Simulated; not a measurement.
# Zn3Mo: candidate structures, part 4 of 4

2 trial structures of Zn3Mo are relaxed, then compared.

DFT PBE, scalar-relativistic, plane waves, PAW. The steps go on from the part before.

### 11 The same system, input altered


File input.yaml:

```yaml
crystal:
  lattice:
    - [4.3639969683, 0.0, 0.0]
    - [-2.1819984841, 3.7793322366, 0.0]
    - [0.0, 0.0, 7.9660752452]
  atoms:
    - { symbol: Zn, position: [0.0, 0.0, 0.25] }
    - { symbol: Zn, position: [0.0, 0.0, 0.75] }
    - { symbol: Zn, position: [0.3333333333, 0.6666666667, 0.5812685257] }
    - { symbol: Zn, position: [0.6666666667, 0.3333333333, 0.0812685257] }
    - { symbol: Zn, position: [0.3333333333, 0.6666666667, 0.9187314743] }
    - { symbol: Zn, position: [0.6666666667, 0.3333333333, 0.4187314743] }
    - { symbol: Mo, position: [0.3333333333, 0.6666666667, 0.25] }
    - { symbol: Mo, position: [0.6666666667, 0.3333333333, 0.75] }
basis:
  ecutwfc: 420
kpoints:
  mp_grid: { grid: [12, 12, 6] }
hamiltonian:
  xc: pbe
scf:
  occupations: { method: methfessel_paxton, width: 5.0 }
  max_iter: 50
output:
  forces: true
  eigenvalues: true
  stress: true
```

Launch:

```sh
> dft run input.yaml --threads 1 --pin off --max-ram 2560MiB --backend cpu --events-out ev --progress --plain --runs-dir out
```

Log (excerpt; [...] marks lines left out):

```text
Warning: RAYON_NUM_THREADS=1 ignored (pool sized by the plan → 1); use --threads N
band count auto-derived: 114 (N_el = 100.0; filled up to band 50; 60 by the electrons, moments and atoms)
[...]
Pseudopotentials: kind: paw
Pseudopotential: Zn, paw, valence charge 12, recommended cutoff 420 eV (normal), Zn.paw
Pseudopotential: Mo, paw, valence charge 14, recommended cutoff 420 eV (normal), Mo.paw
Functional definition: PBE
[...]
  atom   5  Zn     0.00000000    -0.00000000    -0.38298016
  atom   6  Zn    -0.00000000     0.00000000    -0.38298016
  atom   7  Mo     0.00000000    -0.00000000     0.00000000
  atom   8  Mo     0.00000000     0.00000000     0.00000000
[...]
--- Stress (GPa, compression-positive) ---
        0.442437      -0.000000      -0.000000
       -0.000000       0.442437      -0.000000
       -0.000000      -0.000000      -0.704898
  P = ⅓ Tr σ = 0.0600 GPa (0.600 kbar)
--- Band table (eV; the first three rows and the last of 76) ---
[...]
```

It took 82 s on 1 thread of Arm Neoverse V2, shared host; peak memory 0.99 GiB.

### 12 A look at that input

The run converged and reported no error. Convergence says nothing about whether the input makes sense.

The suspect setting: scf.occupations.method is methfessel_paxton; scf.occupations.width is 5.0. A smearing of this width stands for electrons at many thousands of kelvin; it empties bonding states and fills antibonding ones.

To undo it: set scf.occupations.method to gaussian and scf.occupations.width to 0.1.

```tsv
run	ending	energy change	pressure (GPa)	gap (eV)	force (eV/Å)	cycles	time
step 10	converged	0	0.0	0.00	0.00	-	3.6 min
altered	converged	-174.6 meV/atom (σ→0)	0.1	0.00	0.38	11	82 s
```

Changing the smearing moves the energy by -174.6 meV/atom (σ→0 values), and the largest force goes from 0.00 to 0.38 eV/Å.

### 13 Results

The summary covers parts 1 to 4.

Formation energies count from the elements, computed with the same settings in runs not shown here.

| candidate | start | space group at the end | atoms | volume (Å³/atom) | energy above the lowest (meV/atom) | gap on the mesh (eV) | formation energy (eV/atom) |
| --- | --- | --- | --- | --- | --- | --- | --- |
| A | Cu3Au (L1_2) type (Pm-3m, No. 221) | Pm-3m | 4 | 14.41 | 0.0 | 0.00 | -0.035 |
| B | Na3As type (P6_3/mmc, No. 194) | P6_3/mmc | 8 | 16.42 | 477.8 | 0.00 | +0.443 |

**Reading.** The lowest is A, in Pm-3m; B follows 478 meV/atom higher. Other structures, not tried here, may lie lower. With -0.04 eV/atom the lowest lies under the elements, which doesn't yet make it stable against other compounds of them.
